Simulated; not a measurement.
# Y2MgGe2: one candidate structure, part 3 of 3

Where does Y2MgGe2 go from the start given, CaH2O2 type (P-3m1, No. 164)?

DFT PBE, scalar-relativistic, plane waves, PAW. Earlier steps stand in the parts before.

### 4 Relaxing cell and atoms

input.yaml

```yaml
crystal:
  lattice:
    - [4.9412145136, 0.0, 0.0]
    - [-2.4706072568, 4.2792172943, 0.0]
    - [0.0, 0.0, 5.9431580306]
  atoms:
    - { symbol: "Y", position: [0.3333333333, 0.6666666667, 0.2719609291] }
    - { symbol: "Y", position: [0.6666666667, 0.3333333333, 0.7280390709] }
    - { symbol: Mg, position: [0.0, 0.0, 0.0] }
    - { symbol: Ge, position: [0.3333333333, 0.6666666667, 0.7698544014] }
    - { symbol: Ge, position: [0.6666666667, 0.3333333333, 0.2301455986] }
basis:
  ecutwfc: 420
kpoints:
  mp_grid: { grid: [12, 12, 6] }
hamiltonian:
  xc: pbe
scf:
  occupations: { method: gaussian, width: 0.1 }
output:
  forces: true
  stress: true
  eigenvalues: true
relax:
  adjacent_minimum: "off"
  f_tol: 0.01
  max_steps: 80
  cell: { stress_tol: 0.05 }
```

Command:

```bash
> dft run input.yaml --threads 1 --pin off --max-ram 2560MiB --backend cpu --events-out ev --progress --plain --runs-dir out
```

Log:

```text
Warning: RAYON_NUM_THREADS=1 ignored (pool sized by the plan → 1); use --threads N
Engine: dft, aarch64-unknown-linux-gnu
Pseudopotentials: kind: paw
Pseudopotential: Y, paw, valence charge 11, recommended cutoff 420 eV (normal), Y.paw
Pseudopotential: Mg, paw, valence charge 10, recommended cutoff 420 eV (normal), Mg.paw
Pseudopotential: Ge, paw, valence charge 14, recommended cutoff 420 eV (normal), Ge.paw
Functional definition: PBE
  parameter kappa = 0.804
  parameter beta = 0.06672455060314922
  exchange = pbe_x(kappa = kappa, mu = beta*pi^2/3)
  correlation = pbe_c(beta = beta)
Crystal: 5 atoms, lattice volume = 125.665 Å³
Basis set: ecut = 420 eV, 2461 PW (Γ), exchange–correlation on 72×72×80 points (8 copies of the dense FFT grid, shifted against one another)
Bands: 36, of which v1, the nominal top of the filled ones, is band 30 counted from 1 (29 counted from 0)
Symmetry: 12 space group operations
Space group: P-3m1 (ITA 164), of the structure as read, at distance tolerance 5.0e-5 Å
k-points: 100 of 864
Non-local potential: Y, projectors of the file, l = 0: 3, l = 1: 2, l = 2: 2, l = 3: 1
Non-local potential: Mg, projectors of the file, l = 0: 3, l = 1: 2, l = 2: 1
Non-local potential: Ge, projectors of the file, l = 0: 2, l = 1: 2, l = 2: 3, l = 3: 1
PAW form: soft (Blöchl's): semilocal exchange-correlation on the pseudo side does not see the compensation charge
PAW one-centre angular grid: Y, 590 points (default); XC on 64 Gauss nodes
PAW one-centre angular grid: Mg, 110 points (default); XC on 64 Gauss nodes
PAW one-centre angular grid: Ge, 590 points (default); XC on 64 Gauss nodes
Initial density: superposition of atomic densities (neutral atoms: chi_scale 0, normalization atom), corrected by the library's trained network
Initial wavefunctions: pseudopotential atomic-orbital guess
Functional: x = pbe(κ = 0.804, μ = 0.2195149727645171), c = pbe(β = 0.06672455060314922)
SCF iter   1: F=—  HF=-18214.117499 eV  |F-HF|=—  |Δ(HF+E_count)|=         —  Δρ=2.18e-3  dr2=2.44e-2  ethr=1.77e-3  ⟨swp⟩=6.0  Hψ=15001  notcnv=0
preconditioner: auto → Kerker (q_TF=auto, 2.412 Å⁻¹)  [metal: Δε(μ)=0.056 eV  Ē_g=5.357 eV  σ=0.100 eV  W_gap=0.30  n_scr=22 (ndim 8)  ℏωp=13.2 eV  f_vac=0.016  D(μ)=0.64/eV (n_scr^D=0)]
SCF iter   2: F=—  HF=-18214.114412 eV  |F-HF|=—  |Δ(HF+E_count)|=   3.09e-3  Δρ=1.38e-3  dr2=1.07e-2  ethr=4.07e-5  ⟨swp⟩=1.1  Hψ=4447  notcnv=0
SCF iter   3: F=—  HF=-18214.112363 eV  |F-HF|=—  |Δ(HF+E_count)|=   2.05e-3  Δρ=3.39e-4  dr2=3.81e-4  ethr=1.79e-5  ⟨swp⟩=2.0  Hψ=4204  notcnv=0
SCF iter   4: F=—  HF=-18214.112293 eV  |F-HF|=—  |Δ(HF+E_count)|=   7.03e-5  Δρ=1.70e-4  dr2=8.67e-5  ethr=6.34e-7  ⟨swp⟩=2.0  Hψ=5869  notcnv=0
SCF iter   5: F=—  HF=-18214.112323 eV  |F-HF|=—  |Δ(HF+E_count)|=   3.04e-5  Δρ=6.78e-5  dr2=1.25e-5  ethr=1.45e-7  ⟨swp⟩=2.0  Hψ=5866  notcnv=0
SCF iter   6: F=—  HF=-18214.112322 eV  |F-HF|=—  |Δ(HF+E_count)|=   1.02e-6  Δρ=3.67e-5  dr2=4.06e-6  ethr=2.08e-8  ⟨swp⟩=2.0  Hψ=6001  notcnv=0
SCF iter   7: F=—  HF=-18214.112322 eV  |F-HF|=—  |Δ(HF+E_count)|=   1.79e-7  Δρ=1.46e-5  dr2=6.71e-7  ethr=6.77e-9  ⟨swp⟩=3.0  Hψ=6803  notcnv=0
SCF iter   8: F=-18214.112322 eV  HF=-18214.112322 eV  |F-HF|=1.80e-8  |Δ(HF+E_count)|=   1.52e-7  Δρ=5.13e-6  dr2=5.18e-8  ethr=1.67e-10  ⟨swp⟩=7.4  Hψ=15089  notcnv=0
SCF 1 converged in 8 iterations: F = -18214.112322 eV  dr2 = 5.18e-8
relax step   1: F+E_penalty+E_count = -18214.11232236 eV  Δ(F+E_penalty+E_count) = +0.000e0 eV  max|allowed force component| = 1.057e-2 eV/Å  Δτ_max = 0.0000 Å  P = -0.061 GPa  Ω = 125.665 Å³  (8 SCF iters, dr2 threshold 1.00e-7 eV, accepted)
Crystal: 5 atoms, lattice volume = 125.404 Å³
Basis set: ecut = 420 eV, 2449 PW (Γ), exchange–correlation on 72×72×80 points (8 copies of the dense FFT grid, shifted against one another)
Initial density: handed on by an earlier stage of this run
Initial wavefunctions: those handed on with the density
iter 1 solved again at ethr=2.38e-7 eV; its pass at ethr=3.10e-3 eV (dr2=1.43e-4 eV) is discarded
SCF iter   1: F=—  HF=-18214.112354 eV  |F-HF|=—  |Δ(HF+E_count)|=         —  Δρ=2.55e-4  dr2=1.72e-4  ethr=2.38e-7  ⟨swp⟩=2.0  Hψ=16258  notcnv=0
preconditioner: auto → Kerker (q_TF=auto, 2.413 Å⁻¹)  [metal: Δε(μ)=0.052 eV  Ē_g=5.378 eV  σ=0.100 eV  W_gap=0.28  n_scr=22 (ndim 8)  ℏωp=13.3 eV  f_vac=0.014  D(μ)=0.63/eV (n_scr^D=0)]
SCF iter   2: F=—  HF=-18214.112328 eV  |F-HF|=—  |Δ(HF+E_count)|=   2.59e-5  Δρ=1.56e-4  dr2=7.58e-5  ethr=2.38e-7  ⟨swp⟩=1.1  Hψ=3615  notcnv=0
SCF iter   3: F=—  HF=-18214.112351 eV  |F-HF|=—  |Δ(HF+E_count)|=   2.33e-5  Δρ=4.23e-5  dr2=4.79e-6  ethr=1.26e-7  ⟨swp⟩=3.0  Hψ=6016  notcnv=0
SCF iter   4: F=—  HF=-18214.112347 eV  |F-HF|=—  |Δ(HF+E_count)|=   3.89e-6  Δρ=2.06e-5  dr2=1.02e-6  ethr=7.99e-9  ⟨swp⟩=2.0  Hψ=6000  notcnv=0
SCF iter   5: F=—  HF=-18214.112347 eV  |F-HF|=—  |Δ(HF+E_count)|=   1.26e-7  Δρ=7.16e-6  dr2=8.72e-8  ethr=1.70e-9  ⟨swp⟩=2.0  Hψ=4365  notcnv=0
SCF iter   6: F=-18214.112347 eV  HF=-18214.112347 eV  |F-HF|=3.71e-10  |Δ(HF+E_count)|=   2.06e-8  Δρ=2.15e-6  dr2=1.20e-8  ethr=9.56e-11  ⟨swp⟩=4.0  Hψ=12431  notcnv=0
SCF 2 converged in 6 iterations: F = -18214.112347 eV  dr2 = 1.20e-8
relax step   2: F+E_penalty+E_count = -18214.11234703 eV  Δ(F+E_penalty+E_count) = -2.468e-5 eV  max|allowed force component| = 1.660e-2 eV/Å  Δτ_max = 0.0031 Å  P = +0.067 GPa  Ω = 125.404 Å³  energy of the carried Pulay correction = +1.768e-5 eV  (6 SCF iters, dr2 threshold 5.74e-8 eV, accepted)
Crystal: 5 atoms, lattice volume = 125.545 Å³
iter 1 solved again at ethr=1.89e-7 eV; its pass at ethr=3.10e-3 eV (dr2=1.14e-4 eV) is discarded
SCF iter   1: F=—  HF=-18214.112400 eV  |F-HF|=—  |Δ(HF+E_count)|=         —  Δρ=1.51e-4  dr2=1.17e-4  ethr=1.89e-7  ⟨swp⟩=2.0  Hψ=14657  notcnv=0
preconditioner: auto → Kerker (q_TF=auto, 2.412 Å⁻¹)  [metal: Δε(μ)=0.049 eV  Ē_g=5.378 eV  σ=0.100 eV  W_gap=0.26  n_scr=22 (ndim 8)  ℏωp=13.3 eV  f_vac=0.015  D(μ)=0.62/eV (n_scr^D=0)]
SCF iter   2: F=—  HF=-18214.112386 eV  |F-HF|=—  |Δ(HF+E_count)|=   1.35e-5  Δρ=9.08e-5  dr2=4.83e-5  ethr=1.89e-7  ⟨swp⟩=1.1  Hψ=3606  notcnv=0
SCF iter   3: F=—  HF=-18214.112419 eV  |F-HF|=—  |Δ(HF+E_count)|=   3.27e-5  Δρ=2.73e-5  dr2=2.52e-6  ethr=8.05e-8  ⟨swp⟩=2.0  Hψ=4283  notcnv=0
SCF iter   4: F=—  HF=-18214.112415 eV  |F-HF|=—  |Δ(HF+E_count)|=   3.88e-6  Δρ=1.17e-5  dr2=5.35e-7  ethr=4.20e-9  ⟨swp⟩=2.0  Hψ=6000  notcnv=0
SCF iter   5: F=—  HF=-18214.112415 eV  |F-HF|=—  |Δ(HF+E_count)|=   1.28e-7  Δρ=5.87e-6  dr2=5.64e-8  ethr=8.92e-10  ⟨swp⟩=2.7  Hψ=5636  notcnv=0
SCF iter   6: F=-18214.112415 eV  HF=-18214.112415 eV  |F-HF|=5.17e-9  |Δ(HF+E_count)|=  9.53e-10  Δρ=1.45e-6  dr2=8.37e-9  ethr=5.46e-11  ⟨swp⟩=4.1  Hψ=12412  notcnv=0
SCF 3 converged in 6 iterations: F = -18214.112415 eV  dr2 = 8.37e-9
relax step   3: F+E_penalty+E_count = -18214.11241492 eV  Δ(F+E_penalty+E_count) = -6.788e-5 eV  max|allowed force component| = 2.484e-3 eV/Å  Δτ_max = 0.0024 Å  P = +0.003 GPa  Ω = 125.545 Å³  energy of the carried Pulay correction = +8.101e-6 eV  (6 SCF iters, dr2 threshold 3.28e-8 eV, accepted)
Initial wavefunctions: pseudopotential atomic-orbital guess (no wavefunctions were taken with the density)
iter 1 solved again at ethr=3.72e-8 eV; its pass at ethr=3.10e-3 eV (dr2=2.23e-5 eV) is discarded
SCF iter   1: F=—  HF=-18214.112362 eV  |F-HF|=—  |Δ(HF+E_count)|=         —  Δρ=1.54e-6  dr2=8.10e-9  ethr=3.72e-8  ⟨swp⟩=3.4  Hψ=24661  notcnv=0
preconditioner: auto → Kerker (q_TF=auto, 2.412 Å⁻¹)  [metal: Δε(μ)=0.051 eV  Ē_g=5.377 eV  σ=0.100 eV  W_gap=0.27  n_scr=22 (ndim 8)  ℏωp=13.3 eV  f_vac=0.014  D(μ)=0.62/eV (n_scr^D=0)]
SCF iter   2: F=—  HF=-18214.112407 eV  |F-HF|=—  |Δ(HF+E_count)|=   4.41e-5  Δρ=1.13e-6  dr2=4.61e-9  ethr=1.35e-11  ⟨swp⟩=2.9  Hψ=7866  notcnv=0
SCF iter   3: F=—  HF=-18214.112407 eV  |F-HF|=—  |Δ(HF+E_count)|=  1.02e-10  Δρ=7.05e-7  dr2=1.09e-9  ethr=7.68e-12  ⟨swp⟩=2.0  Hψ=6593  notcnv=0
SCF iter   4: F=—  HF=-18214.112407 eV  |F-HF|=—  |Δ(HF+E_count)|=  3.86e-10  Δρ=4.93e-7  dr2=2.08e-10  ethr=1.82e-12  ⟨swp⟩=2.0  Hψ=6000  notcnv=0
SCF iter   5: F=—  HF=-18214.112407 eV  |F-HF|=—  |Δ(HF+E_count)|=  7.28e-12  Δρ=1.46e-7  dr2=6.09e-11  ethr=1.00e-12  ⟨swp⟩=2.0  Hψ=4000  notcnv=0
SCF iter   6: F=-18214.112407 eV  HF=-18214.112407 eV  |F-HF|=7.28e-12  |Δ(HF+E_count)|=  1.46e-11  Δρ=7.78e-8  dr2=1.16e-11  ethr=1.00e-12  ⟨swp⟩=4.0  Hψ=12436  notcnv=0
SCF 4 converged in 6 iterations: F = -18214.112407 eV  dr2 = 1.16e-11
relax step   4: F+E_penalty+E_count = -18214.11240656 eV  Δ(F+E_penalty+E_count) = +8.357e-6 eV  max|allowed force component| = 2.552e-3 eV/Å  Δτ_max = 0.0000 Å  P = +0.003 GPa  Ω = 125.545 Å³  stress off target by 6.31e-3 GPa  SCF on the basis re-selected at this cell (its energy is not comparable with the rows above)  (6 SCF iters)
basis re-selected at this cell: Δ(F+E_penalty+E_count) = +8.357e-6 eV, ΔP = -0.000 GPa vs the last step (what re-selecting the basis moved, of the pressure what is left beyond the Pulay correction that the steps carried, after the strain that the cell walked since its last selection, with what the two solves' SCF thresholds leave and, on support functions, any second-order correction that the steps lacked; it is no measure of the basis error at this ecutwfc). This SCF's stress stands 6.31e-3 GPa from its target on what of the cell is left free (relax.cell.stress_tol is 5.00e-2 GPa) and its largest allowed force component is 2.55e-3 eV/Å (relax.f_tol is 1.00e-2 eV/Å): within both
SCF converged after 6 iterations
Free energy (F): -18214.112407 eV
Harris-Foulkes:  -18214.112407 eV  (|F-HF|=7.28e-12)
Internal energy: -18214.109282 eV  (E = F + TS)
E sigma→0 (E₀):  -18214.110844 eV
Entropy (-TS):   -0.003124 eV (-0.625 meV/atom)
Fermi energy:    8.991077 eV
--- Per-component energies (eV) ---
  E_band       = -846.347169
  E_kinetic    = 910.447540
  E_local      = -7904.554184  (includes V_loc(G=0)·N_el)
  E_nonlocal   = 1030.525046
  E_hartree    = 3221.593185
  E_xc         = -528.359366
  E_vxc        = -566.897857  (∫ρ·V_xc dr)
  E_paw        = -9981.891059  (= ΣΔE_a)
  E_vpaw       = -759.054700  (= ΣTr[D̂ρ^β])
  E_aug_tail   = 0.000657  (compensation charges beyond the density's cutoff)
  E_ewald      = -4961.871101
  E_smearing   = -0.003124  (= −TS)
  E_closure    = 0.000000  (closes the sum)
  Σ components = -18214.112407   (vs F -18214.112407, Δ=0.00e0)
--- Forces (eV/Å), atoms counted from 1 ---
  atom   1  Y     -0.00000000     0.00000000     0.00255201
  atom   2  Y      0.00000000    -0.00000000    -0.00255201
  atom   3  Mg     0.00000000    -0.00000000     0.00000000
  atom   4  Ge    -0.00000000     0.00000000     0.00168509
  atom   5  Ge     0.00000000    -0.00000000    -0.00168509
  max |Σ_I F_I| component: 2.31e-18 eV/Å
--- Stress (GPa, compression-positive) ---
        0.006305       0.000000       0.000000
        0.000000       0.006305      -0.000000
        0.000000      -0.000000      -0.004772
  P = ⅓ Tr σ = 0.0026 GPa (0.026 kbar)
--- Band table (eV; the first three rows and the last of 100) ---
  k-point 0: bands = ["-67.4259", "-34.1992", "-34.1701", "-34.1701", "-33.6700", "-33.6560", "-14.7808", "-14.7808", "-14.7791", "-14.7791", "-14.7262", "-14.7236", "-14.7128", "-14.7128", "-14.7072", "-14.7072", "-13.7220", "-13.7220", "-13.7101", "-13.6716", "-13.6716", "-13.5786", "-0.2685", "1.2063", "6.5121", "7.1988", "7.1988", "7.2160", "7.2160", "9.1383", "9.7379", "9.7379", "10.4644", "10.9837", "11.1882", "11.1882"]
  k-point 1: bands = ["-67.4259", "-34.1992", "-34.1701", "-34.1701", "-33.6693", "-33.6567", "-14.7816", "-14.7816", "-14.7788", "-14.7788", "-14.7367", "-14.7270", "-14.7125", "-14.7125", "-14.7076", "-14.7076", "-13.7186", "-13.7186", "-13.6941", "-13.6741", "-13.6741", "-13.5809", "-0.1621", "1.1730", "6.3790", "7.1261", "7.1261", "7.1692", "7.1692", "9.1951", "9.2974", "9.9710", "9.9710", "11.0452", "11.3592", "11.3592"]
  k-point 2: bands = ["-67.4259", "-34.1992", "-34.1701", "-34.1701", "-33.6674", "-33.6584", "-14.7828", "-14.7828", "-14.7787", "-14.7787", "-14.7537", "-14.7374", "-14.7119", "-14.7119", "-14.7084", "-14.7084", "-13.7104", "-13.7104", "-13.6806", "-13.6806", "-13.6565", "-13.5916", "0.1095", "1.0403", "6.2685", "7.0133", "7.0133", "7.0672", "7.0672", "7.9209", "9.5228", "10.5541", "10.5541", "10.8466", "11.6837", "11.6837"]
  k-point 99: bands = ["-67.4259", "-34.1989", "-34.1704", "-34.1704", "-33.6620", "-33.6620", "-14.7652", "-14.7652", "-14.7598", "-14.7574", "-14.7427", "-14.7427", "-14.7140", "-14.7140", "-14.7118", "-14.7108", "-13.7862", "-13.7862", "-13.7487", "-13.7229", "-13.5703", "-13.5703", "1.2969", "1.2969", "5.2712", "5.5797", "5.5797", "7.1439", "8.1165", "8.1165", "9.7370", "9.7795", "10.9681", "11.5074", "11.5074", "12.3361"]
--- Relaxed structure (3 steps of the walk, 3 accepted, 1 SCFs on fresh bases) ---
  F+E_penalty+E_count = -18214.11240656 eV   max|allowed force component| = 2.552e-3 eV/Å   (the final SCF, on the basis selected at the relaxed cell)
  cell:  # Å, volume = 125.5454 Å³
    - [4.941693462604616, 0.0, -6.654641389703568e-19]
    - [-2.470846731302308, 4.279632076331083, 1.6636603474258416e-19]
    - [-8.004021138375022e-19, -2.3105618794201607e-19, 5.936338456412472]
  atoms:
    - { symbol: Y, position: [0.33333333333333337, 0.6666666666666667, 0.27177252696114795] }
    - { symbol: Y, position: [0.6666666666666666, 0.33333333333333337, 0.7282274730388522] }
    - { symbol: Mg, position: [1.6355835908449666e-34, 4.6483372632910195e-35, 1.8242862917378074e-21] }
    - { symbol: Ge, position: [0.33333333333333337, 0.6666666666666667, 0.769381629774539] }
    - { symbol: Ge, position: [0.6666666666666666, 0.33333333333333337, 0.23061837022546114] }
```

Wall time 94 s (1 thread of Arm Neoverse V1, shared host); peak memory 0.59 GiB.

The steps of the relaxation:

```csv
step,E - E(step 1) (eV/cell),largest force component (eV/Å),pressure (GPa),volume (Å³)
1,0.0000,0.0106,-0.06,125.67
2,0.0000,0.0166,0.07,125.40
3,-0.0001,0.0025,0.00,125.55
4,-0.0001,0.0026,0.00,125.55
```

Step 1 is the start. Step 4 repeats the geometry before it on a plane-wave basis chosen anew for that cell, so its energy need not be comparable with the rows above.

|  | before | after | change |
| --- | --- | --- | --- |
| a (Å) | 4.941 | 4.942 | 0.0 % |
| b (Å) | 4.941 | 4.942 | 0.0 % |
| c (Å) | 5.943 | 5.936 | -0.1 % |
| volume (Å³/atom) | 25.13 | 25.11 | -0.1 % |
| shortest distance (Å) | 2.864 | 2.864 | 0.0 % |
| space group (0.01 Å) | P-3m1 | P-3m1 | same |

Forces and stress were held to the start's 12 operations: a distortion of lower symmetry was not tested.

### 5 Results

This closing draws on all 3 parts. Changes of volume or cell count from the first structure of part 1.

Formation energies count from the elements, computed with the same settings in runs not shown here.

```
                          quantity                                                                       value
                              cell  a = 4.942 Å, b = 4.942 Å, c = 5.936 Å, α = 90.00°, β = 90.00°, γ = 120.00°
                       space group                                                             P-3m1 (No. 164)
                            volume                                                               25.11 Å³/atom
                   gap on the mesh                                                                none (metal)
formation energy from the elements                                                              -0.602 eV/atom
```

In words: The space group stayed P-3m1, and from the first guess the volume went from 22.60 to 25.11 Å³/atom. With -0.60 eV/atom it lies under the elements, which doesn't yet make it stable against other compounds of them. Where forces pass 15 eV/Å atoms stand far too close, the PAW spheres overlap strongly and those numbers are rough.
